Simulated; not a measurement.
# RbTeO3: the cost of one run

Method: DFT PBE, scalar-relativistic, plane waves, PAW.

**1. The system as given**

The structure is cubic, space group Pm-3m (No. 221). Conventional cell: a = 4.172 Å, b = 4.172 Å, c = 4.172 Å, α = 90.00°, β = 90.00°, γ = 90.00°. Rb (site symmetry m-3m) is surrounded by 12 O at 2.95 Å. Around Te (site symmetry m-3m) lie 6 O at 2.09 Å. Around O (site symmetry 4/mmm) lie 2 Te at 2.09 Å and 4 Rb at 2.95 Å and 8 O at 2.95 Å.

As a file:

```
CELL_PARAMETERS angstrom
4.17234 0.00000 0.00000
0.00000 4.17234 0.00000
0.00000 0.00000 4.17234
ATOMIC_POSITIONS crystal
Rb 0.00000 0.00000 0.00000
Te 0.50000 0.50000 0.50000
O 0.50000 0.50000 0.00000
O 0.50000 0.00000 0.50000
O 0.00000 0.50000 0.50000
```

The structure comes from the Materials Project (structure only).

**2. Functional and cell changed: PBEsol**

What differs from the listed cell: strain xx, yy, zz, yz, xz, xy = -2.0, -2.0, -2.0, +0.0, +0.0, +0.0 %.

input.yaml reads:

```yaml
crystal:
  lattice:
    - [4.0881460981, 0.0, 0.0]
    - [0.0, 4.0881460981, 0.0]
    - [0.0, 0.0, 4.0881460981]
  atoms:
    - { symbol: Rb, position: [0.0, 0.0, 0.0] }
    - { symbol: Te, position: [0.5, 0.5, 0.5] }
    - { symbol: O, position: [0.5, 0.5, 0.0] }
    - { symbol: O, position: [0.5, 0.0, 0.5] }
    - { symbol: O, position: [0.0, 0.5, 0.5] }
basis:
  ecutwfc: 420
kpoints:
  mp_grid: { grid: [8, 8, 8] }
hamiltonian:
  xc: pbesol
scf:
  occupations: { method: gaussian, width: 0.1 }
output:
  forces: true
  stress: true
  eigenvalues: true
```

What time and memory should one allow on 1 thread of an x86-64 CPU, shared host?

About 1.9 s, with a peak of 0.39 GiB.
